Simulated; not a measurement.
# interstitial Re in Re: molecular dynamics, part 2 of 2

Aim: see whether the interstitial stays in its void or moves on. The start is relaxed first. Runs: 210 steps of 3 fs under a Langevin thermostat at 900 K; 190 steps of 3 fs under a Langevin thermostat at 1260 K. The host cell (hcp) has 12 atoms; the extra atom is the last.

DFT LDA, plane waves, PAW, scalar-relativistic, no spin polarisation.

### 7 Snapshots as a file

Extended XYZ, with forces in eV/Å:

```xyz
13
Lattice="5.520 0.000 0.000 -4.140 7.171 0.000 0.000 0.000 4.457" Properties=species:S:1:pos:R:3:forces:R:3 pbc="T T T" time_fs=78.0 T=395 dE=0.8981
Re    0.258    0.113    0.624   -0.393    0.073   -0.205
Re    0.095    1.822    2.271   -0.372    0.013   -0.050
Re   -1.356    2.193   -0.081   -0.574   -0.146    0.724
Re   -1.755    3.670    2.048    0.951    0.455    0.433
Re   -2.952    4.646   -0.127    0.825    0.622    0.412
Re   -2.624    6.154    2.318    0.669   -0.141    0.976
Re    2.590   -0.041   -0.035   -0.657    1.142   -1.622
Re    2.864    1.331    2.178   -1.324   -0.515   -0.962
Re    1.541    2.327   -0.118   -1.071    0.040    0.577
Re    1.310    3.967    2.049    1.518   -0.983   -0.572
Re   -0.201    4.371   -0.571   -0.066   -1.120   -0.849
Re    0.508    6.817    3.111    0.966    0.131    0.628
Re   -0.342    5.626    1.331   -0.473    0.429    0.509
13
Lattice="5.520 0.000 0.000 -4.140 7.171 0.000 0.000 0.000 4.457" Properties=species:S:1:pos:R:3:forces:R:3 pbc="T T T" time_fs=156.0 T=700 dE=0.9159
Re    0.210    0.161    0.625    1.279   -1.739    0.505
Re    0.045    1.841    2.248   -0.404    0.919    1.242
Re   -1.355    2.107   -0.021   -0.981    0.889   -0.264
Re   -1.734    3.594    2.093    0.712    0.507   -0.919
Re   -2.865    4.754   -0.047   -1.041   -0.828    0.740
Re   -2.597    6.119    2.398   -0.240    0.192   -1.003
Re    2.540    0.040   -0.123    0.255    0.024    0.464
Re    2.642    1.275    2.116    0.864    1.321    0.042
Re    1.474    2.440   -0.039   -0.433   -0.203   -0.656
Re    1.455    3.962    2.113   -2.203   -0.420   -0.087
Re   -0.298    4.355   -0.633    2.216   -0.006    1.112
Re    0.556    6.845    3.091   -0.446   -0.802   -0.104
Re   -0.401    5.613    1.345    0.422    0.146   -1.071
13
Lattice="5.520 0.000 0.000 -4.140 7.171 0.000 0.000 0.000 4.457" Properties=species:S:1:pos:R:3:forces:R:3 pbc="T T T" time_fs=237.0 T=868 dE=0.9220
Re    0.355    0.018    0.653   -2.043    1.073   -0.056
Re    0.006    1.810    2.328    0.519   -1.715   -0.968
Re   -1.401    2.215    0.038   -0.528    0.101   -0.163
Re   -1.549    3.645    2.196   -0.298    1.291   -0.121
Re   -2.900    4.692    0.100    1.815   -0.403   -1.800
Re   -2.611    6.049    2.433    0.619    1.374    1.090
Re    2.571    0.113   -0.081    0.912   -0.817   -1.385
Re    2.667    1.532    2.136   -0.364   -2.031    0.705
Re    1.355    2.367   -0.050    1.123   -0.195    0.990
Re    1.441    3.949    2.123   -0.893   -0.524    0.805
Re   -0.047    4.340   -0.387   -0.709    0.629   -1.361
Re    0.530    6.840    3.095    0.088    0.609    2.527
Re   -0.432    5.711    1.383   -0.242    0.607   -0.263
13
Lattice="5.520 0.000 0.000 -4.140 7.171 0.000 0.000 0.000 4.457" Properties=species:S:1:pos:R:3:forces:R:3 pbc="T T T" time_fs=315.0 T=632 dE=1.5665
Re    0.291    0.027    0.738   -0.128   -0.873   -0.844
Re   -0.036    1.688    2.279   -0.358    2.458    1.659
Re   -1.491    2.254    0.040    2.109   -1.049    0.211
Re   -1.563    3.776    2.273    0.366   -1.831   -1.359
Re   -2.746    4.479   -0.065   -0.491    1.772    1.922
Re   -2.643    6.175    2.521   -0.357   -1.504   -0.810
Re    2.557    0.031   -0.065    0.074   -0.029    0.402
Re    2.729    1.342    2.286    0.341    1.501   -2.089
Re    1.430    2.252   -0.051   -1.685    1.334    0.746
Re    1.376    3.798    2.116    0.372    0.528   -0.218
Re    0.076    4.461   -0.327   -1.131   -2.717    0.430
Re    0.554    6.660    3.264    0.964    2.522    0.935
Re   -0.480    5.854    1.476   -0.074   -2.113   -0.984
13
Lattice="5.520 0.000 0.000 -4.140 7.171 0.000 0.000 0.000 4.457" Properties=species:S:1:pos:R:3:forces:R:3 pbc="T T T" time_fs=393.0 T=1034 dE=1.2279
Re    0.205    0.081    0.845    0.986   -0.980    0.184
Re    0.025    1.924    2.355    0.116   -2.348   -0.138
Re   -1.419    2.092    0.016   -1.471    1.775    0.336
Re   -1.633    3.668    2.222   -0.182   -0.781    0.076
Re   -2.784    4.658    0.083   -0.322   -1.122   -1.160
Re   -2.658    5.993    2.455   -0.165    1.650    0.480
Re    2.527   -0.042   -0.063   -1.346   -0.108   -0.625
Re    2.834    1.265    2.080   -1.676    0.373    1.750
Re    1.309    2.293    0.012    3.008   -0.814   -0.085
Re    1.458    3.835    2.112   -0.457    0.628    0.360
Re   -0.026    4.260   -0.383   -0.894    2.256   -0.027
Re    0.505    6.928    3.289    1.124   -1.393   -0.408
Re   -0.420    5.651    1.523    1.279    0.865   -0.742
13
Lattice="5.520 0.000 0.000 -4.140 7.171 0.000 0.000 0.000 4.457" Properties=species:S:1:pos:R:3:forces:R:3 pbc="T T T" time_fs=474.0 T=1022 dE=1.6392
Re    0.351    0.029    0.775   -0.396    1.573    2.669
Re    0.073    1.735    2.478   -0.675    0.206   -1.308
Re   -1.423    2.287    0.073   -0.133   -3.184    0.413
Re   -1.672    3.475    2.243   -1.141    1.468   -0.712
Re   -2.866    4.563    0.103   -0.557    0.610   -0.656
Re   -2.525    5.897    2.434    0.088   -0.761    0.059
Re    2.521   -0.114   -0.099    0.814    0.847    0.223
Re    2.568    1.169    2.189    2.402    1.798   -0.346
Re    1.524    2.318   -0.016   -1.493   -0.906    0.972
Re    1.276    3.884    2.200    3.279   -0.773   -2.264
Re   -0.172    4.386   -0.520   -0.027   -0.389    0.956
Re    0.577    6.887    3.321   -1.259   -1.921   -2.810
Re   -0.240    5.651    1.357   -0.903    1.433    2.804
13
Lattice="5.520 0.000 0.000 -4.140 7.171 0.000 0.000 0.000 4.457" Properties=species:S:1:pos:R:3:forces:R:3 pbc="T T T" time_fs=552.0 T=1141 dE=1.3509
Re    0.395    0.180    0.818   -0.179   -2.105   -0.426
Re   -0.115    1.711    2.447    1.617    1.547    1.280
Re   -1.479    2.108    0.135    0.391    0.804   -2.000
Re   -1.572    3.618    2.112    0.271    1.023    0.277
Re   -2.940    4.542   -0.020    1.482    1.085   -0.666
Re   -2.559    5.891    2.370   -0.083    1.654    0.182
Re    2.601   -0.056   -0.096   -0.291   -1.681    0.006
Re    2.717    1.380    2.225   -1.121   -2.164   -0.439
Re    1.441    2.234   -0.048   -0.104    0.699   -0.300
Re    1.445    3.706    2.010   -1.612    0.941    2.239
Re   -0.057    4.360   -0.404   -0.821   -1.178    0.123
Re    0.623    6.700    3.324    2.127    1.629    4.184
Re   -0.213    5.772    1.557   -1.678   -2.253   -4.460
13
Lattice="5.520 0.000 0.000 -4.140 7.171 0.000 0.000 0.000 4.457" Properties=species:S:1:pos:R:3:forces:R:3 pbc="T T T" time_fs=630.0 T=1138 dE=1.6387
Re    0.299    0.175    0.943   -1.112    0.408   -1.393
Re   -0.055    1.962    2.322   -0.656    0.026    0.713
Re   -1.585    2.070   -0.166    0.470    0.901    1.931
Re   -1.636    3.835    1.938   -0.477   -3.920    0.936
Re   -2.874    4.640   -0.173   -0.698   -1.483    0.676
Re   -2.517    6.140    2.363   -0.961   -2.431   -0.400
Re    2.556   -0.259   -0.094    0.034    1.958    0.278
Re    2.739    1.222    2.151    0.350    1.862   -1.094
Re    1.407    2.179   -0.143    0.573    0.122    1.041
Re    1.408    3.836    2.006    0.568    0.376   -0.822
Re   -0.063    4.222   -0.396   -1.233    0.853   -0.016
Re    0.673    6.664    3.436    1.237    1.440   -0.206
Re   -0.245    5.740    1.550    1.906   -0.114   -1.644
```

Reading of run 1. Against a set 900 K the second half averages 953 K with a spread of 151 K (in equilibrium 13 atoms would scatter by about 204 K, over a far longer run). No atom gets farther than 0.29 Å from its start, with the drift of the whole removed, against a typical distance of 2.4 Å between sites at the start. The interstitial Re13 strays up to 0.27 Å from where this run began and ends 0.23 Å from it (the host's drift taken out), so it has kept its site.

### 8 Run 2

190 steps of 3 fs under a Langevin thermostat at 1260 K, starting from the last frame of an earlier run, with new velocities.

File input.yaml:

```yaml
accuracy: low
crystal:
  lattice:
    - [5.52, 0.0, 0.0]
    - [-4.14, 7.17069, 0.0]
    - [0.0, 0.0, 4.4574]
  atoms:
    - { symbol: Re, position: [0.07255578, 0.02441148, 0.21158523] }
    - { symbol: Re, position: [0.19525719, 0.27364707, 0.52092699] }
    - { symbol: Re, position: [-0.07072469, 0.28861428, -0.03732545] }
    - { symbol: Re, position: [0.10463069, 0.5347612, 0.43486835] }
    - { symbol: Re, position: [-0.03526824, 0.64708123, -0.03882143] }
    - { symbol: Re, position: [0.18624653, 0.85631878, 0.53003775] }
    - { symbol: Re, position: [0.43596427, -0.03607532, -0.02099872] }
    - { symbol: Re, position: [0.62402645, 0.17044494, 0.48261226] }
    - { symbol: Re, position: [0.4828654, 0.30393071, -0.03219161] }
    - { symbol: Re, position: [0.65624679, 0.53495245, 0.45004603] }
    - { symbol: Re, position: [0.43019244, 0.58883685, -0.08892667] }
    - { symbol: Re, position: [0.81895447, 0.92933852, 0.77077577] }
    - { symbol: Re, position: [0.55604811, 0.80054732, 0.34779387] }
basis:
  ecutwfc: 420.0
kpoints:
  mp_grid: { grid: [3, 2, 3] }
hamiltonian:
  xc: lda
scf:
  occupations: { method: fermi_dirac, width: 0.1 }
  lower_state_search: "off"
md:
  timestep: 3
  n_steps: 190
  ensemble: nvt_langevin
  temperature: 1260.0
  initial_velocities: maxwell_boltzmann
  seed: 75431
  friction: 0.01
```

Launch:

```
$ dft run input.yaml --threads 2 --pin off --max-ram 5120MiB --backend cpu --events-out ev --progress --plain --runs-dir out
```

What it wrote, shortened:

```text
Warning: md: disabling space-group detection — thermal motion breaks the input geometry's symmetry, so no spatial operation reduces the k-mesh or symmetrises the density; time reversal is kept, so that k and −k are solved as one point where they differ and the mesh holds both, and exact [...]
Warning: RAYON_NUM_THREADS=2 ignored (pool sized by the plan → 2); use --threads N
[...]
Pseudopotentials: kind: paw
Pseudopotential: Re, paw, valence charge 15, recommended cutoff 420 eV (normal), Re.paw
Functional definition: SPW92
[...]
Crystal: 13 atoms, lattice volume = 176.434 Å³
[...]
md step    11: t =    33.00 fs  T =  1111.7 K  F+E_penalty+E_count = -137889.70785886 eV  E_kin = 1.868102 eV  (5 SCF iters)
[...]
md step    22: t =    66.00 fs  T =  1057.9 K  F+E_penalty+E_count = -137890.34253634 eV  E_kin = 1.777626 eV  (5 SCF iters)
[...]
md step    33: t =    99.00 fs  T =   975.4 K  F+E_penalty+E_count = -137890.02517838 eV  E_kin = 1.638975 eV  (5 SCF iters)
[...]
md step    42: t =   126.00 fs  T =  1218.7 K  F+E_penalty+E_count = -137889.61479384 eV  E_kin = 2.047920 eV  (5 SCF iters)
md step    43: t =   129.00 fs  T =  1110.1 K  F+E_penalty+E_count = -137889.52651416 eV  E_kin = 1.865326 eV  (5 SCF iters)
```

### 9 The output, continued: dynamics from the last frame of the run before

The log, continued, shortened:

```text
md step    44: t =   132.00 fs  T =  1173.4 K  F+E_penalty+E_count = -137889.44046404 eV  E_kin = 1.971797 eV  (5 SCF iters)
[...]
md step    66: t =   198.00 fs  T =  1827.8 K  F+E_penalty+E_count = -137890.07735912 eV  E_kin = 3.071390 eV  (5 SCF iters)
[...]
md step    88: t =   264.00 fs  T =   823.0 K  F+E_penalty+E_count = -137889.18732798 eV  E_kin = 1.382886 eV  (5 SCF iters)
[...]
  atom   3  Re     2.34597276     1.33580569     1.08535733
  atom   4  Re     1.28287449     0.06120970    -3.68675165
  atom   5  Re     0.92395479     0.93970840    -0.08839647
  atom   6  Re    -0.13870659     1.65405961     0.37115117
  atom   7  Re    -1.50720101    -1.58971974    -1.17105527
  atom   8  Re     0.50668653    -0.60325966     0.12701868
[...]
--- MD trajectory: 190 steps, t = 0.0 → 570.0 fs ---
  final state: T = 1034.9 K   F+E_penalty+E_count = -137889.50292507 eV   E_kin = 1.738948 eV
```

Wall time 17 min (2 threads of Intel Xeon Platinum 8259CL at 2.50GHz (Skylake/Cascade Lake), shared host); peak memory 0.77 GiB.

### 10 The trajectory

One step in 10; energies are changes from step 0; msd is the mean square displacement from the start, the centre of mass held:

| time (fs) | T (K) | potential energy change (meV/atom) | msd Re (Å²) |
| --- | --- | --- | --- |
| 0.0 | 1163 | 0.0 | 0.000 |
| 30.0 | 1013 | 38.8 | 0.009 |
| 60.0 | 1492 | -26.5 | 0.027 |
| 90.0 | 1154 | 3.7 | 0.053 |
| 120.0 | 1149 | 27.2 | 0.069 |
| 150.0 | 1031 | 77.3 | 0.074 |
| 180.0 | 1772 | 3.8 | 0.062 |
| 210.0 | 1869 | 15.3 | 0.048 |
| 240.0 | 1302 | 41.6 | 0.042 |
| 270.0 | 762 | 62.3 | 0.045 |
| 300.0 | 1337 | 5.0 | 0.052 |
| 330.0 | 1204 | 8.9 | 0.069 |
| 360.0 | 1112 | 17.3 | 0.075 |
| 390.0 | 1104 | 73.0 | 0.080 |
| 420.0 | 1099 | 39.8 | 0.066 |
| 450.0 | 2244 | -13.7 | 0.051 |
| 480.0 | 1110 | 77.4 | 0.057 |
| 510.0 | 1999 | 30.5 | 0.065 |
| 540.0 | 850 | 98.4 | 0.080 |
| 570.0 | 1035 | 48.6 | 0.080 |

time (fs), T (K) and a bar:
```
      0.0       1163 ######
     24.0        948 ##
     51.0       1440 ############
     75.0       1189 #######
     99.0        975 ###
    123.0       1154 ######
    150.0       1031 ####
    174.0       1518 #############
    198.0       1828 ####################
    222.0       1814 ###################
    249.0       1034 ####
    273.0        843 
    297.0       1154 ######
    321.0       1033 ####
    348.0       1372 ###########
    372.0       1117 #####
    396.0        987 ###
    420.0       1099 #####
    447.0       2352 ##############################
    471.0       1406 ###########
    495.0       1468 ############
    519.0       2280 #############################
    546.0        952 ##
    570.0       1035 ####
```

Maxima of the velocity power spectrum (cm⁻¹, relative height; resolution about 120 cm⁻¹): 160 (100).

### 11 Positions and forces

Extended XYZ, with forces in eV/Å:

```xyz
13
Lattice="5.520 0.000 0.000 -4.140 7.171 0.000 0.000 0.000 4.457" Properties=species:S:1:pos:R:3:forces:R:3 pbc="T T T" time_fs=72.0 T=1110 dE=-0.1090
Re    0.390    0.087    0.852    1.468    1.053    0.182
Re   -0.103    1.911    2.337    2.646   -2.111    0.028
Re   -1.504    2.017    0.020    0.085    0.488   -1.610
Re   -1.771    3.502    1.986    1.468    4.929    0.349
Re   -2.928    4.621   -0.103   -0.903   -1.306    0.526
Re   -2.462    5.881    2.345    0.643    0.835   -1.736
Re    2.583   -0.258   -0.197   -0.593    1.409    0.365
Re    2.792    1.334    2.123   -2.851   -3.395    0.914
Re    1.394    2.183   -0.031    0.506    0.584   -0.609
Re    1.350    3.889    2.018   -0.348   -1.140   -0.363
Re   -0.174    4.185   -0.561   -0.799    1.547    1.094
Re    0.701    6.843    3.279    0.269   -0.458    0.606
Re   -0.076    5.801    1.321   -1.591   -2.435    0.253
13
Lattice="5.520 0.000 0.000 -4.140 7.171 0.000 0.000 0.000 4.457" Properties=species:S:1:pos:R:3:forces:R:3 pbc="T T T" time_fs=144.0 T=1176 dE=0.9788
Re    0.398   -0.020    0.702   -1.154   -0.072   -0.441
Re    0.040    1.773    2.297   -1.256    0.863   -0.521
Re   -1.404    1.995    0.080   -1.671    0.651   -2.304
Re   -1.636    3.645    2.013   -0.575   -4.611   -1.602
Re   -3.018    4.540   -0.101    1.499    1.087   -2.269
Re   -2.421    5.858    2.254   -0.660    2.047    0.635
Re    2.520    0.023   -0.308    1.804   -2.046    0.914
Re    2.597    1.121    1.990    1.441    2.973    0.500
Re    1.150    2.308   -0.052    3.767   -0.005   -0.356
Re    1.491    3.888    1.940   -2.823   -1.738    3.174
Re   -0.291    4.259   -0.657    1.206    0.446    0.042
Re    0.672    6.810    3.070   -0.815   -1.785    2.278
Re   -0.187    5.588    1.217   -0.764    2.190   -0.049
13
Lattice="5.520 0.000 0.000 -4.140 7.171 0.000 0.000 0.000 4.457" Properties=species:S:1:pos:R:3:forces:R:3 pbc="T T T" time_fs=213.0 T=1853 dE=0.2099
Re    0.347   -0.059    0.625    1.147    1.368    0.799
Re    0.034    1.770    2.068    0.303   -1.705    0.274
Re   -1.412    1.941   -0.366    1.336    1.400    2.453
Re   -1.633    3.479    1.812    1.060    3.992   -0.773
Re   -2.968    4.651   -0.283    0.369   -0.467    2.308
Re   -2.333    6.058    2.307   -1.587   -1.653   -3.103
Re    2.574   -0.055   -0.291   -0.015    1.173    1.985
Re    2.822    1.341    1.931   -1.730   -2.386   -0.506
Re    1.468    2.351   -0.248   -0.908   -1.791    0.862
Re    1.481    3.714    2.038   -0.433    2.259   -2.746
Re   -0.223    4.291   -0.724   -0.752   -1.941   -0.407
Re    0.625    6.612    3.140    0.896    0.565   -2.337
Re   -0.221    5.649    1.141    0.315   -0.814    1.191
13
Lattice="5.520 0.000 0.000 -4.140 7.171 0.000 0.000 0.000 4.457" Properties=species:S:1:pos:R:3:forces:R:3 pbc="T T T" time_fs=285.0 T=1175 dE=0.0014
Re    0.411    0.093    0.451    0.519   -0.021   -1.190
Re    0.083    1.769    2.005    0.844    1.039   -0.708
Re   -1.210    2.063   -0.463   -1.972   -1.514    2.642
Re   -1.627    3.662    1.642    0.023   -0.743    1.264
Re   -2.856    4.659   -0.305   -0.854    0.580    0.271
Re   -2.509    6.101    2.193    1.990   -0.909   -1.217
Re    2.707   -0.111   -0.285    0.070    1.766   -2.412
Re    2.923    1.215    1.775   -0.847    0.962    1.408
Re    1.649    2.388   -0.440   -0.708   -2.062    1.218
Re    1.385    3.878    1.900    2.168   -0.871   -1.546
Re   -0.243    4.238   -0.779    0.376    1.000   -0.829
Re    0.734    6.634    2.917   -0.322    0.943    1.727
Re   -0.134    5.629    1.085   -1.289   -0.170   -0.627
13
Lattice="5.520 0.000 0.000 -4.140 7.171 0.000 0.000 0.000 4.457" Properties=species:S:1:pos:R:3:forces:R:3 pbc="T T T" time_fs=357.0 T=1221 dE=0.1061
Re    0.591    0.090    0.350   -3.195   -0.593    0.960
Re    0.194    1.671    2.071   -0.448    0.988    0.430
Re   -1.232    1.930   -0.272    1.172   -0.074   -1.902
Re   -1.378    3.626    1.457   -2.291   -2.500    0.475
Re   -2.871    4.656   -0.293   -0.338    0.887   -1.592
Re   -2.437    5.891    2.056    0.214    0.162   -0.253
Re    2.681   -0.005   -0.539    2.055   -2.018    1.141
Re    2.849    1.198    1.874    0.779    1.860   -2.295
Re    1.703    2.303   -0.374   -1.719    1.236   -0.023
Re    1.521    3.828    1.787    0.923   -0.579    0.260
Re   -0.250    4.245   -1.053    0.571    0.168    4.024
Re    0.749    6.606    2.863    0.819    0.124    1.292
Re   -0.224    5.708    0.978    1.458    0.338   -2.515
13
Lattice="5.520 0.000 0.000 -4.140 7.171 0.000 0.000 0.000 4.457" Properties=species:S:1:pos:R:3:forces:R:3 pbc="T T T" time_fs=426.0 T=1499 dE=0.0709
Re    0.463    0.027    0.485    1.009    0.440   -1.728
Re    0.242    1.666    2.082   -2.753   -0.278   -0.210
Re   -1.305    1.804   -0.419    0.507    2.431   -0.635
Re   -1.394    3.441    1.439   -0.096    2.008    0.863
Re   -2.933    4.687   -0.373   -0.216   -0.837   -0.477
Re   -2.537    5.780    1.953    2.941    0.075    0.717
Re    2.695   -0.100   -0.554   -3.816   -1.028   -0.286
Re    2.826    1.271    1.728    0.292   -1.595    0.289
Re    1.488    2.304   -0.442    1.832   -0.740    1.686
Re    1.565    3.651    1.712   -0.062    1.709    0.649
Re   -0.175    4.259   -0.956   -1.044   -1.186   -0.035
Re    0.710    6.579    3.008    1.508    0.279   -2.607
Re   -0.183    5.712    0.954   -0.102   -1.277    1.774
13
Lattice="5.520 0.000 0.000 -4.140 7.171 0.000 0.000 0.000 4.457" Properties=species:S:1:pos:R:3:forces:R:3 pbc="T T T" time_fs=498.0 T=1419 dE=0.7695
Re    0.428   -0.051    0.412    0.396    0.851    0.157
Re   -0.068    1.607    1.940    2.090    4.615   -0.095
Re   -1.497    2.231   -0.503   -0.979   -4.068    0.226
Re   -1.501    3.524    1.562   -2.231   -0.153    0.268
Re   -3.208    4.759   -0.459    1.925   -2.015    0.400
Re   -2.208    5.871    1.895   -3.430   -1.317    0.181
Re    2.627   -0.262   -0.562    1.349    0.599    0.768
Re    2.681    1.107    1.658    0.898    2.877    1.232
Re    1.475    2.158   -0.390   -0.287    0.256   -1.743
Re    1.508    3.686    1.739    0.252   -0.472    0.497
Re   -0.187    4.188   -0.845   -0.012   -0.073   -3.797
Re    0.754    6.785    2.844   -1.606   -3.575    0.979
Re   -0.039    5.511    0.986    1.636    2.477    0.927
13
Lattice="5.520 0.000 0.000 -4.140 7.171 0.000 0.000 0.000 4.457" Properties=species:S:1:pos:R:3:forces:R:3 pbc="T T T" time_fs=570.0 T=1035 dE=0.6312
Re    0.523    0.136    0.296   -1.506   -1.696    3.999
Re   -0.075    1.918    1.828   -1.044   -2.965   -0.449
Re   -1.749    2.041   -0.568    2.346    1.336    1.085
Re   -1.694    3.587    1.600    1.283    0.061   -3.687
Re   -3.335    4.652   -0.417    0.924    0.940   -0.088
Re   -2.421    5.849    1.974   -0.139    1.654    0.371
Re    2.787   -0.223   -0.425   -1.507   -1.590   -1.171
Re    2.591    1.242    1.694    0.507   -0.603    0.127
Re    1.234    2.215   -0.547    1.305    1.112    1.014
Re    1.574    3.634    1.788   -3.629    1.454   -0.690
Re   -0.415    4.239   -0.963    0.774    1.819    1.229
Re    0.769    6.849    2.861    0.028   -0.612   -1.557
Re    0.016    5.599    1.049    0.659   -0.910   -0.185
```

Reading of run 2. Against a set 1260 K the second half averages 1355 K with a spread of 382 K (in equilibrium 13 atoms would scatter by about 285 K, over a far longer run). The farthest move is 0.56 Å, against a mean nearest distance of 2.4 Å at the start: no atom has changed site so far. The interstitial Re13 strays up to 0.37 Å from where this run began and ends 0.33 Å from it (the host's drift taken out), so it has kept its site.

### 12 Results

The summary covers parts 1 to 2.

```
                                    quantity                                     value
                     relaxation of the start                 16 moves, 57.127 eV lower
                               run 1: length                         210 steps of 3 fs
     run 1: temperature, first and last step                            831 and 1138 K
             run 1: temperature, second half            mean 953 K, from 632 to 1218 K
        run 1: potential energy, second half  +116 meV/atom from this run's first step
run 1: mean square displacement, second half                               Re 0.021 Å²
                               run 2: length                         190 steps of 3 fs
     run 2: temperature, first and last step                           1163 and 1035 K
             run 2: temperature, second half           mean 1355 K, from 766 to 2401 K
        run 2: potential energy, second half   +39 meV/atom from this run's first step
run 2: mean square displacement, second half                               Re 0.067 Å²
```

In words: Mean temperatures of the second halves: 953 K, 1355 K. In the last run: the interstitial Re13 strays up to 0.37 Å from where this run began and ends 0.33 Å from it (the host's drift taken out), so it has kept its site. 570 fs on 13 atoms is far too short and small for converged averages. The settings are cheap ones for dynamics (low accuracy level or one k-point).
